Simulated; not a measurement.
# NaNb: what a guessed cell relaxes into, part 3 of 4

Where does this trial cell of NaNb go when cell and atoms are let free?

DFT PBE, scalar-relativistic, plane waves, PAW.

## Step 6: Second relaxation, mesh chosen anew

The input, input.yaml:

```yaml
crystal:
  lattice:
    - [0.0, 3.5454056496, 3.5454056496]
    - [3.5454056496, 0.0, 3.5454056496]
    - [3.5454056496, 3.5454056496, 0.0]
  atoms:
    - { symbol: Na, position: [0.25, 0.25, 0.25], spin: 0.17 }
    - { symbol: Nb, position: [0.0, 0.0, 0.0], spin: 3.21 }
basis:
  ecutwfc: 420
kpoints:
  mp_grid: { grid: [14, 14, 14] }
hamiltonian:
  xc: pbe
scf:
  occupations: { method: gaussian, width: 0.1 }
output:
  forces: true
  stress: true
  eigenvalues: true
  populations: true
  write_density: true
  write_potential: true
  elf: true
  volumetric_format: npy
magnetization:
  spin_polarized: true
relax:
  adjacent_minimum: "off"
  f_tol: 0.01
  max_steps: 80
  cell: { stress_tol: 0.05 }
```

Run with:

```console
$ dft run input.yaml --threads 1 --pin off --max-ram 2560MiB --backend cpu --events-out ev --progress --plain --runs-dir out
```

Output:

```text
Warning: RAYON_NUM_THREADS=1 ignored (pool sized by the plan → 1); use --threads N
Engine: dft, aarch64-unknown-linux-gnu
Pseudopotentials: kind: paw
Pseudopotential: Na, paw, valence charge 9, recommended cutoff 420 eV (normal), Na.paw
Pseudopotential: Nb, paw, valence charge 13, recommended cutoff 420 eV (normal), Nb.paw
Functional definition: PBE
  parameter kappa = 0.804
  parameter beta = 0.06672455060314922
  exchange = pbe_x(kappa = kappa, mu = beta*pi^2/3)
  correlation = pbe_c(beta = beta)
Crystal: 2 atoms, lattice volume = 89.131 Å³
Basis set: ecut = 420 eV, 1807 PW (Γ), exchange–correlation on 72×72×72 points (8 copies of the dense FFT grid, shifted against one another)
Bands: 17, of which v1, the nominal top of the filled ones, is band 11 counted from 1 (10 counted from 0)
Symmetry: 24 space group operations
Space group: F-43m (ITA 216), of the structure as read, at distance tolerance 4.5e-5 Å
Magnetic group: BNS 216.74 (UNI 1576), of the structure as read, at distance tolerance 4.5e-5 Å
k-points: 104 of 2744 (time reversal used)
Non-local potential: Na, projectors of the file, l = 0: 3, l = 1: 2, l = 2: 1
Non-local potential: Nb, projectors of the file, l = 0: 3, l = 1: 2, l = 2: 2, l = 3: 1
PAW form: soft (Blöchl's): semilocal exchange-correlation on the pseudo side does not see the compensation charge
PAW one-centre angular grid: Na, 110 points (default); XC on 64 Gauss nodes
PAW one-centre angular grid: Nb, 590 points (default); XC on 64 Gauss nodes
Initial density: superposition of atomic densities (chi_scale 0.1, normalization cell)
Starting moments: Σ|m| = 3.38 μB on 2 of 2 sites
Initial wavefunctions: pseudopotential atomic-orbital guess
Functional: x = pbe(κ = 0.804, μ = 0.2195149727645171), c = pbe(β = 0.06672455060314922)
iter 1 solved again at ethr=1.36e-3 eV; its pass at ethr=3.10e-3 eV (dr2=2.98e-1 eV) is discarded
SCF iter   1: F=—  HF=-6032.725167 eV  |F-HF|=—  |Δ(HF+E_count)|=         —  Δρ=9.82e-3 (↑6.51e-3 ↓9.82e-3)  dr2=2.99e-1  dr2_m=2.43e-2  M=4.042 μB ∫|m|=4.042 μB  β_m=0.30  ethr=1.36e-3  ⟨swp⟩=1.0  Hψ=20195  notcnv=0
Mixer restart at iter 1: flushing history
preconditioner: auto → Kerker (q_TF=auto, 2.161 Å⁻¹)  [metal: Δε(μ)=0.001 eV  Ē_g=2.874 eV  σ=0.100 eV  W_gap=0.01  n_scr=14 (ndim 8)  ℏωp=9.6 eV  f_vac=0.008  D(μ)=7.13/eV (n_scr^D=64)]
spin=Collinear: Kerker preconditioning applied to the charge; magnetization (m = ρ↑ − ρ↓) channel mixes plain (no charge-response kernel on spin).
SCF iter   2: F=—  HF=-6032.840348 eV  |F-HF|=—  |Δ(HF+E_count)|=         —  Δρ=8.62e-3 (↑5.31e-3 ↓8.62e-3)  dr2=6.46e-2  dr2_m=3.40e-2  M=4.225 μB ∫|m|=4.225 μB  β_m=0.30  ethr=1.36e-3  ⟨swp⟩=1.6  Hψ=4274  notcnv=0
Mixer restart at iter 2: flushing history
SCF iter   3: F=—  HF=-6032.846150 eV  |F-HF|=—  |Δ(HF+E_count)|=   5.80e-3  Δρ=6.58e-3 (↑4.61e-3 ↓6.58e-3)  dr2=2.41e-2  dr2_m=2.30e-2  M=4.283 μB ∫|m|=4.283 μB  β_m=0.65  ethr=2.93e-4  ⟨swp⟩=1.2  Hψ=3718  notcnv=0
SCF iter   4: F=—  HF=-6032.863118 eV  |F-HF|=—  |Δ(HF+E_count)|=   1.70e-2  Δρ=1.98e-3 (↑1.98e-3 ↓9.51e-4)  dr2=4.41e-3  dr2_m=1.47e-3  M=4.459 μB ∫|m|=4.459 μB  β_m=0.82  ethr=1.09e-4  ⟨swp⟩=2.0  Hψ=6428  notcnv=0  defer=3
SCF iter   5: F=—  HF=-6032.866960 eV  |F-HF|=—  |Δ(HF+E_count)|=   3.84e-3  Δρ=4.05e-4 (↑4.05e-4 ↓2.13e-4)  dr2=3.19e-4  dr2_m=4.47e-5  M=4.487 μB ∫|m|=4.487 μB  β_m=0.91  ethr=2.00e-5  ⟨swp⟩=2.0  Hψ=5136  notcnv=0  defer=3
SCF iter   6: F=—  HF=-6032.867119 eV  |F-HF|=—  |Δ(HF+E_count)|=   1.59e-4  Δρ=1.28e-4 (↑1.28e-4 ↓6.16e-5)  dr2=2.59e-5  dr2_m=2.49e-6  M=4.491 μB ∫|m|=4.491 μB  β_m=0.96  ethr=1.45e-6  ⟨swp⟩=1.9  Hψ=4385  notcnv=0  defer=3
SCF iter   7: F=—  HF=-6032.867156 eV  |F-HF|=—  |Δ(HF+E_count)|=   3.72e-5  Δρ=3.96e-5 (↑3.96e-5 ↓3.91e-5)  dr2=4.54e-6  dr2_m=1.36e-8  M=4.493 μB ∫|m|=4.493 μB  β_m=0.88  ethr=1.18e-7  ⟨swp⟩=2.0  Hψ=5654  notcnv=0  defer=3
SCF iter   8: F=—  HF=-6032.867157 eV  |F-HF|=—  |Δ(HF+E_count)|=   7.91e-7  Δρ=1.61e-5 (↑1.61e-5 ↓1.15e-5)  dr2=1.44e-6  dr2_m=4.53e-8  M=4.493 μB ∫|m|=4.493 μB  β_m=0.94  ethr=2.06e-8  ⟨swp⟩=2.0  Hψ=5086  notcnv=0  defer=3
SCF iter   9: F=—  HF=-6032.867158 eV  |F-HF|=—  |Δ(HF+E_count)|=   1.07e-6  Δρ=6.59e-6 (↑6.11e-6 ↓6.59e-6)  dr2=2.91e-7  dr2_m=9.12e-9  M=4.492 μB ∫|m|=4.492 μB  β_m=0.97  ethr=6.56e-9  ⟨swp⟩=1.9  Hψ=4218  notcnv=0  defer=3
SCF iter  10: F=—  HF=-6032.867158 eV  |F-HF|=—  |Δ(HF+E_count)|=   3.86e-7  Δρ=2.65e-6 (↑2.65e-6 ↓1.98e-6)  dr2=1.40e-8  dr2_m=2.47e-9  M=4.492 μB ∫|m|=4.492 μB  β_m=0.99  ethr=1.32e-9  ⟨swp⟩=2.4  Hψ=4581  notcnv=0  defer=3
SCF iter  11: F=-6032.867158 eV  HF=-6032.867158 eV  |F-HF|=7.63e-10  |Δ(HF+E_count)|=   3.76e-8  Δρ=6.00e-7 (↑6.00e-7 ↓2.37e-7)  dr2=4.07e-10  dr2_m=7.71e-11  M=4.492 μB ∫|m|=4.492 μB  ethr=6.35e-11  ⟨swp⟩=4.7  Hψ=17079  notcnv=0
SCF 1 converged in 11 iterations: F = -6032.867158 eV  dr2 = 4.07e-10
relax step   1: F+E_penalty+E_count = -6032.86715816 eV  Δ(F+E_penalty+E_count) = +0.000e0 eV  max|allowed force component| = 2.429e-17 eV/Å  Δτ_max = 0.0000 Å  P = +0.011 GPa  Ω = 89.131 Å³  (11 SCF iters, dr2 threshold 1.00e-7 eV, accepted)
Initial density: handed on by an earlier stage of this run
Starting moments: Σ|m| = 3.38 μB on 2 of 2 sites; this step starts from the density that it was given
Initial wavefunctions: pseudopotential atomic-orbital guess (no wavefunctions were taken with the density)
iter 1 solved again at ethr=1.96e-8 eV; its pass at ethr=3.10e-3 eV (dr2=4.30e-6 eV) is discarded
SCF iter   1: F=—  HF=-6032.867158 eV  |F-HF|=—  |Δ(HF+E_count)|=         —  Δρ=9.67e-7 (↑9.67e-7 ↓2.42e-7)  dr2=4.51e-10  dr2_m=1.80e-10  M=4.492 μB ∫|m|=4.492 μB  β_m=0.65  ethr=1.96e-8  ⟨swp⟩=3.9  Hψ=27161  notcnv=0
preconditioner: auto → none  [metal: Δε(μ)=0.000 eV  Ē_g=3.224 eV  σ=0.100 eV  W_gap=0.00  n_scr=8 (ndim 8)  ℏωp=9.6 eV  f_vac=0.015  D(μ)=7.43/eV (n_scr^D=88)]
SCF iter   2: F=—  HF=-6032.867158 eV  |F-HF|=—  |Δ(HF+E_count)|=   5.17e-8  Δρ=2.76e-7 (↑2.76e-7 ↓1.77e-7)  dr2=6.08e-11  dr2_m=3.10e-11  M=4.492 μB ∫|m|=4.492 μB  β_m=0.52  ethr=2.05e-12  ⟨swp⟩=2.6  Hψ=6174  notcnv=0
SCF iter   3: F=—  HF=-6032.867158 eV  |F-HF|=—  |Δ(HF+E_count)|=  2.81e-10  Δρ=1.83e-7 (↑1.83e-7 ↓1.10e-7)  dr2=1.88e-11  dr2_m=1.35e-11  M=4.492 μB ∫|m|=4.492 μB  β_m=0.76  ethr=1.00e-12  ⟨swp⟩=1.4  Hψ=3627  notcnv=0
SCF iter   4: F=—  HF=-6032.867158 eV  |F-HF|=—  |Δ(HF+E_count)|=  1.80e-10  Δρ=8.57e-8 (↑8.57e-8 ↓4.22e-8)  dr2=4.37e-12  dr2_m=2.36e-12  M=4.492 μB ∫|m|=4.492 μB  β_m=0.78  ethr=1.00e-12  ⟨swp⟩=1.4  Hψ=3627  notcnv=0
SCF iter   5: F=—  HF=-6032.867158 eV  |F-HF|=—  |Δ(HF+E_count)|=  3.37e-11  Δρ=4.23e-8 (↑4.23e-8 ↓8.11e-9)  dr2=1.59e-12  dr2_m=4.06e-13  M=4.492 μB ∫|m|=4.492 μB  β_m=0.71  ethr=1.00e-12  ⟨swp⟩=1.4  Hψ=3620  notcnv=0
SCF iter   6: F=-6032.867158 eV  HF=-6032.867158 eV  |F-HF|=1.82e-12  |Δ(HF+E_count)|=  5.46e-12  Δρ=3.42e-8 (↑3.42e-8 ↓1.05e-8)  dr2=1.82e-12  dr2_m=3.31e-13  M=4.492 μB ∫|m|=4.492 μB  ethr=1.00e-12  ⟨swp⟩=3.7  Hψ=12700  notcnv=0
SCF 2 converged in 6 iterations: F = -6032.867158 eV  dr2 = 1.82e-12
relax step   2: F+E_penalty+E_count = -6032.86715816 eV  Δ(F+E_penalty+E_count) = -5.184e-10 eV  max|allowed force component| = 2.082e-17 eV/Å  Δτ_max = 0.0000 Å  P = +0.011 GPa  Ω = 89.131 Å³  stress off target by 1.10e-2 GPa  SCF on the basis re-selected at this cell (its energy is not comparable with the rows above)  (6 SCF iters)
basis re-selected at this cell: Δ(F+E_penalty+E_count) = -5.184e-10 eV, ΔP = -0.000 GPa vs the last step (what re-selecting the basis moved, of the pressure what is left beyond the Pulay correction that the steps carried, after the strain that the cell walked since its last selection, with what the two solves' SCF thresholds leave and, on support functions, any second-order correction that the steps lacked; it is no measure of the basis error at this ecutwfc). This SCF's stress stands 1.10e-2 GPa from its target on what of the cell is left free (relax.cell.stress_tol is 5.00e-2 GPa) and its largest allowed force component is 2.08e-17 eV/Å (relax.f_tol is 1.00e-2 eV/Å): within both
SCF converged after 6 iterations
Magnetization: 4.4924 μB (13.2462 up, 8.7538 down)
Absolute magnetization: 4.4925 μB (∫|ρ↑−ρ↓|, with the PAW one-centre terms)
Spin contamination: 0.0114 ħ² per cell (⟨S²⟩ above its minimum at these occupations)
Per-site moments (μB) at R_I (Å): [(0.15166512339810742, 1.2665446857007188), (2.9166605962006065, 1.2665446857007188)]
Free energy (F): -6032.867158 eV
Harris-Foulkes:  -6032.867158 eV  (|F-HF|=1.82e-12)
Internal energy: -6032.829991 eV  (E = F + TS)
E sigma→0 (E₀):  -6032.848575 eV
Entropy (-TS):   -0.037167 eV (-18.583 meV/atom)
Fermi energy:    2.859239 eV
--- Per-component energies (eV) ---
  E_band       = -483.277289
  E_kinetic    = 512.062244
  E_local      = -2937.650617  (includes V_loc(G=0)·N_el)
  E_nonlocal   = 242.119608
  E_hartree    = 1053.207166
  E_xc         = -209.512826
  E_vxc        = -256.423071  (∫ρ·V_xc dr)
  E_paw        = -3338.680615  (= ΣΔE_a)
  E_vpaw       = -149.799804  (= ΣTr[D̂ρ^β])
  E_aug_tail   = -0.000027  (compensation charges beyond the density's cutoff)
  E_ewald      = -1354.374924
  E_smearing   = -0.037167  (= −TS)
  E_closure    = -0.000000  (closes the sum)
  Σ components = -6032.867158   (vs F -6032.867158, Δ=0.00e0)
--- Forces (eV/Å), atoms counted from 1 ---
  atom   1  Na     0.00000000    -0.00000000     0.00000000
  atom   2  Nb    -0.00000000     0.00000000     0.00000000
  max |Σ_I F_I| component: 2.31e-17 eV/Å
--- Stress (GPa, compression-positive) ---
        0.010998       0.000000      -0.000000
        0.000000       0.010998       0.000000
       -0.000000       0.000000       0.010998
  P = ⅓ Tr σ = 0.0110 GPa (0.110 kbar)
--- Band table (eV; the first three rows and the last of 208) ---
  k-point 0 ↑: bands = ["-52.4098", "-49.5030", "-28.6520", "-28.6520", "-28.6520", "-21.4334", "-21.4334", "-21.4334", "-0.6005", "2.3131", "2.3131", "2.3131", "2.6664", "2.6664", "8.1111", "8.1111", "8.1111"]
  k-point 1 ↑: bands = ["-52.4098", "-49.5030", "-28.6521", "-28.6521", "-28.6521", "-21.4334", "-21.4333", "-21.4333", "-0.5513", "2.3016", "2.3247", "2.3247", "2.6622", "2.6622", "7.6860", "8.0768", "8.0768"]
  k-point 2 ↑: bands = ["-52.4098", "-49.5030", "-28.6525", "-28.6521", "-28.6521", "-21.4335", "-21.4333", "-21.4333", "-0.4056", "2.2711", "2.3530", "2.3530", "2.6567", "2.6567", "6.8121", "7.9747", "7.9747"]
  k-point 103 ↓: bands = ["-50.5999", "-49.4550", "-26.5798", "-26.5791", "-26.5786", "-21.3885", "-21.3867", "-21.3864", "3.5820", "3.6207", "4.1107", "4.1456", "5.2483", "5.2620", "5.6938", "6.1266", "6.8752"]
--- Relaxed structure (1 steps of the walk, 1 accepted, 1 SCFs on fresh bases) ---
  F+E_penalty+E_count = -6032.86715816 eV   max|allowed force component| = 2.082e-17 eV/Å   (the final SCF, on the basis selected at the relaxed cell)
  cell:  # Å, volume = 89.1308 Å³
    - [0.0, 3.5454056496, 3.5454056496]
    - [3.5454056496, 0.0, 3.5454056496]
    - [3.5454056496, 3.5454056496, 0.0]
  atoms:
    - { symbol: Na, position: [0.25000000000000006, 0.25000000000000006, 0.25000000000000006] }
    - { symbol: Nb, position: [0.0, 0.0, 0.0] }
--- Löwdin populations: 2 sites ---
  site symbol       q [e]    m [muB]
     0     Na      8.7572     0.0681
     1     Nb     13.1709     4.3691
  spilling = 0.003269 (of n_electrons = 22.000000)
```

Wall time 59 s (1 thread of Arm Neoverse V2, shared host); peak memory 0.61 GiB.

Relaxation path:

| step | E - E(step 1) (eV/cell) | largest force component (eV/Å) | pressure (GPa) | volume (Å³) |
| --- | --- | --- | --- | --- |
| 1 | 0.0000 | 0.0000 | 0.01 | 89.13 |
| 2 | 0.0000 | 0.0000 | 0.01 | 89.13 |

Step 1 is the start. Step 2 repeats the geometry before it on a plane-wave basis chosen anew for that cell, so its energy need not be comparable with the rows above.

Lengths and angles in the start's conventional setting:

|  | before | after | change |
| --- | --- | --- | --- |
| a (Å) | 7.091 | 7.091 | 0.0 % |
| b (Å) | 7.091 | 7.091 | 0.0 % |
| c (Å) | 7.091 | 7.091 | 0.0 % |
| volume (Å³/atom) | 44.57 | 44.57 | 0.0 % |
| shortest distance (Å) | 3.070 | 3.070 | 0.0 % |
| space group (0.01 Å) | F-43m | F-43m | same |

The run keeps the 24 symmetry operations of the start, so it could not have lowered the symmetry.

Site by site:

```csv
atom,moment in the atom's sphere (μB),Löwdin electrons
Na1,0.15,8.76
Nb2,2.92,13.17
```

The maps below are laid out on this run's own conventional cell (a, b, c = 7.091, 7.091, 7.091 Å).

Density in a lattice plane of the grid's cell (edges 7.09 and 7.09 Å, at 0.000 of the third edge), which holds Nb.

Ten even steps from '0' (0.01 e/Å³) to '9' (5.00 e/Å³):
```
985100000000000000000158
431000000000000000000013
000000000000000000000000
000000000000000000000000
000000000000000000000000
000000000000000000000000
000000000000000000000000
000000000013431000000000
000000000158985100000000
000000000279897200000000
000000000158985100000000
000000000013431000000000
000000000000000000000000
000000000000000000000000
000000000000000000000000
000000000000000000000000
000000000000000000000000
431000000000000000000013
985100000000000000000158
897200000000000000000279
```
Columns run along the first of these edges and rows up along the second, over one cell in 24 and 20 even steps from the bottom left corner. Atoms in the plane (fractional): Nb at (0.00, 0.00), Nb at (0.50, 0.50).

ELF in the same plane.

Values, 12 rows by 12 columns:
```
0.77 0.65 0.26 0.32 0.21 0.10 0.08 0.10 0.21 0.32 0.26 0.65
0.30 0.26 0.32 0.34 0.23 0.21 0.20 0.21 0.23 0.34 0.32 0.26
0.29 0.32 0.34 0.30 0.34 0.32 0.29 0.32 0.34 0.30 0.34 0.32
0.20 0.21 0.23 0.34 0.32 0.26 0.30 0.26 0.32 0.34 0.23 0.21
0.08 0.10 0.21 0.32 0.26 0.65 0.77 0.65 0.26 0.32 0.21 0.10
0.05 0.08 0.20 0.29 0.30 0.77 0.06 0.77 0.30 0.29 0.20 0.08
0.08 0.10 0.21 0.32 0.26 0.65 0.77 0.65 0.26 0.32 0.21 0.10
0.20 0.21 0.23 0.34 0.32 0.26 0.30 0.26 0.32 0.34 0.23 0.21
0.29 0.32 0.34 0.30 0.34 0.32 0.29 0.32 0.34 0.30 0.34 0.32
0.30 0.26 0.32 0.34 0.23 0.21 0.20 0.21 0.23 0.34 0.32 0.26
0.77 0.65 0.26 0.32 0.21 0.10 0.08 0.10 0.21 0.32 0.26 0.65
0.06 0.77 0.30 0.29 0.20 0.08 0.05 0.08 0.20 0.29 0.30 0.77
```
Columns run along the first of these edges and rows up along the second, over one cell in 12 and 12 even steps from the bottom left corner. Atoms in the plane (fractional): Nb at (0.00, 0.00), Nb at (0.50, 0.50).

Both are smooth fields of the valence electrons: close to the nuclei they are not physical.

Spin density (up less down) in a lattice plane of the grid's cell (edges 7.09 and 7.09 Å, at 0.000 of the third edge), which holds Nb.

Values in e/Å³, 12 rows by 12 columns:
```
0.57 0.41 0.11 0.03 0.01 0.00 0.00 0.00 0.01 0.03 0.11 0.41
0.16 0.11 0.05 0.02 0.01 0.01 0.01 0.01 0.01 0.02 0.05 0.11
0.03 0.03 0.02 0.01 0.02 0.03 0.03 0.03 0.02 0.01 0.02 0.03
0.01 0.01 0.01 0.02 0.05 0.11 0.16 0.11 0.05 0.02 0.01 0.01
0.00 0.00 0.01 0.03 0.11 0.41 0.57 0.41 0.11 0.03 0.01 0.00
0.00 0.00 0.01 0.03 0.16 0.57 0.64 0.57 0.16 0.03 0.01 0.00
0.00 0.00 0.01 0.03 0.11 0.41 0.57 0.41 0.11 0.03 0.01 0.00
0.01 0.01 0.01 0.02 0.05 0.11 0.16 0.11 0.05 0.02 0.01 0.01
0.03 0.03 0.02 0.01 0.02 0.03 0.03 0.03 0.02 0.01 0.02 0.03
0.16 0.11 0.05 0.02 0.01 0.01 0.01 0.01 0.01 0.02 0.05 0.11
0.57 0.41 0.11 0.03 0.01 0.00 0.00 0.00 0.01 0.03 0.11 0.41
0.64 0.57 0.16 0.03 0.01 0.00 0.00 0.00 0.01 0.03 0.16 0.57
```
Columns run along the first of these edges and rows up along the second, over one cell in 12 and 12 even steps from the bottom left corner. Atoms in the plane (fractional): Nb at (0.00, 0.00), Nb at (0.50, 0.50).

[end of part 3 of 4]
